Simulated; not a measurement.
# C2H7AlOSi: vertical spin-state energies

Which spin state of C2H7AlOSi lies lowest at this geometry? Aim: vertical spin-state energies, for C2H7AlOSi, run from a script.

Program: an electronic-structure code through its Python package. Level of theory: CAM-B3LYP/6-31G*. These are calculated values, not measurements.

## (1) Starting point

Bond lengths: C1–C2 1.266 Å, C2–O3 1.385 Å, O3–Al4 1.945 Å, Al4–Si5 2.356 Å, C1–H6 1.083 Å, C1–H7 1.132 Å, C2–H8 1.073 Å, Al4–H9 1.527 Å, Si5–H10 1.512 Å, Si5–H11 1.467 Å, Si5–H12 1.467 Å. Angles (14 of 16 angles, heavy atoms first): C1–C2–O3 120.2°, C2–O3–Al4 121.7°, O3–Al4–Si5 118.2°, C1–C2–H8 120.2°, O3–C2–H8 119.5°, C2–C1–H6 125.5°, C2–C1–H7 120.1°, O3–Al4–H9 118.9°, Si5–Al4–H9 122.8°, Al4–Si5–H10 108.5°, Al4–Si5–H11 111.4°, Al4–Si5–H12 108.4°, H6–C1–H7 114.3°, H10–Si5–H11 107.9°.

The script holds or builds the structure itself.

## (2) Script

Input file spin_c2h7alosi.py:

```python
# -*- coding: utf-8 -*-
import dft as az

geometry_ang = [
    ("C", [-2.3024, 1.3493, 0.7568]),
    ("C", [-1.2573, 0.733, 0.3952]),
    ("O", [-0.4128, 1.288, -0.5519]),
    ("Al", [1.2499, 0.4223, -1.0721]),
    ("Si", [1.7256, -1.7033, -0.1739]),
    ("H", [-3.0326, 0.9856, 1.4693]),
    ("H", [-2.548, 2.3615, 0.3128]),
    ("H", [-1.008, -0.212, 0.8371]),
    ("H", [2.1471, 1.1051, -2.1016]),
    ("H", [1.8644, -1.5715, 1.3259]),
    ("H", [0.6413, -2.6529, -0.4455]),
    ("H", [3.0096, -2.1603, -0.7179]),
]
molecule = az.Crystal.molecule()
for symbol, xyz in geometry_ang:
    molecule = molecule.atom(symbol, xyz)

model = (
    molecule.calculation()
    .basis(gaussian="6-31G*")
    .functional("CAM-B3LYP")
)
found = {}
for unpaired in [0, 2]:
    data = model.spin("collinear", total=unpaired).run(threads=1, backend="cpu").report
    s = unpaired / 2
    found[unpaired] = data["free_energy_ev"]
    print(f"2S+1 = {unpaired + 1}: E = {found[unpaired]:.5f} eV, <S^2> = {abs(data['mean_field']['state']['spin_squared']):.3f} (pure state {s * (s + 1):.2f})")
lowest = min(found, key=found.get)
for unpaired, e in found.items():
    print(f"multiplicity {unpaired + 1}: {23.060548 * (e - found[lowest]):.1f} kcal/mol above the lowest")
```

## (3) The calls as engine input

The package turns the script's settings into the engine's input (first run):

```yaml
crystal:
  periodic: [false, false, false]
  atoms:
    - { symbol: C, position_ang: [-2.3024, 1.3493, 0.7568] }
    - { symbol: C, position_ang: [-1.2573, 0.733, 0.3952] }
    - { symbol: O, position_ang: [-0.4128, 1.288, -0.5519] }
    - { symbol: Al, position_ang: [1.2499, 0.4223, -1.0721] }
    - { symbol: Si, position_ang: [1.7256, -1.7033, -0.1739] }
    - { symbol: H, position_ang: [-3.0326, 0.9856, 1.4693] }
    - { symbol: H, position_ang: [-2.548, 2.3615, 0.3128] }
    - { symbol: H, position_ang: [-1.008, -0.212, 0.8371] }
    - { symbol: H, position_ang: [2.1471, 1.1051, -2.1016] }
    - { symbol: H, position_ang: [1.8644, -1.5715, 1.3259] }
    - { symbol: H, position_ang: [0.6413, -2.6529, -0.4455] }
    - { symbol: H, position_ang: [3.0096, -2.1603, -0.7179] }
basis:
  gaussian:
    orbitals: "6-31G*"
hamiltonian:
  xc: cam_b3lyp
magnetization:
  spin_polarized: true
  initial_magnetization: 0.0
```

## (4) Launch

Started as:

```
$ python spin_c2h7alosi.py
```

Standard output:

```text
2S+1 = 1: E = -18706.18133 eV, <S^2> = 0.000 (pure state 0.00)
2S+1 = 3: E = -18702.17373 eV, <S^2> = 2.029 (pure state 2.00)
multiplicity 1: 0.0 kcal/mol above the lowest
multiplicity 3: 92.4 kcal/mol above the lowest
```

It took 26 s on 1 thread of Arm Neoverse V2, shared host; peak memory 0.39 GiB.

## (5) Inputs of later runs

The engine's inputs for the other runs:

Run 2, against run 1:

```diff
@@ -23 +23 @@
-  initial_magnetization: 0.0
+  initial_magnetization: 2.0
```

## (6) What each run gave

From the records of these 2 runs:

```csv
run,2S+1,energy from run 1 (eV),<S²>,SCF cycles,CPU time (s)
1,1,0.0000,0.00,18,6.6
2,3,4.0076,2.03,50,19
```

## (7) Outcome

| quantity | value |
| --- | --- |
| runs compared | 2 |
| lowest | run 1 (2S+1 = 1) |
| next above it by | 4.008 eV |

What this shows: In order: multiplicity 1 (+0.00 eV) and multiplicity 3 (+4.01 eV), all at the one geometry. The geometry is a force-field or estimated start, not a minimum of this method, and the basis set is short of its limit. All parts are taken at fixed geometry, without zero-point energy.
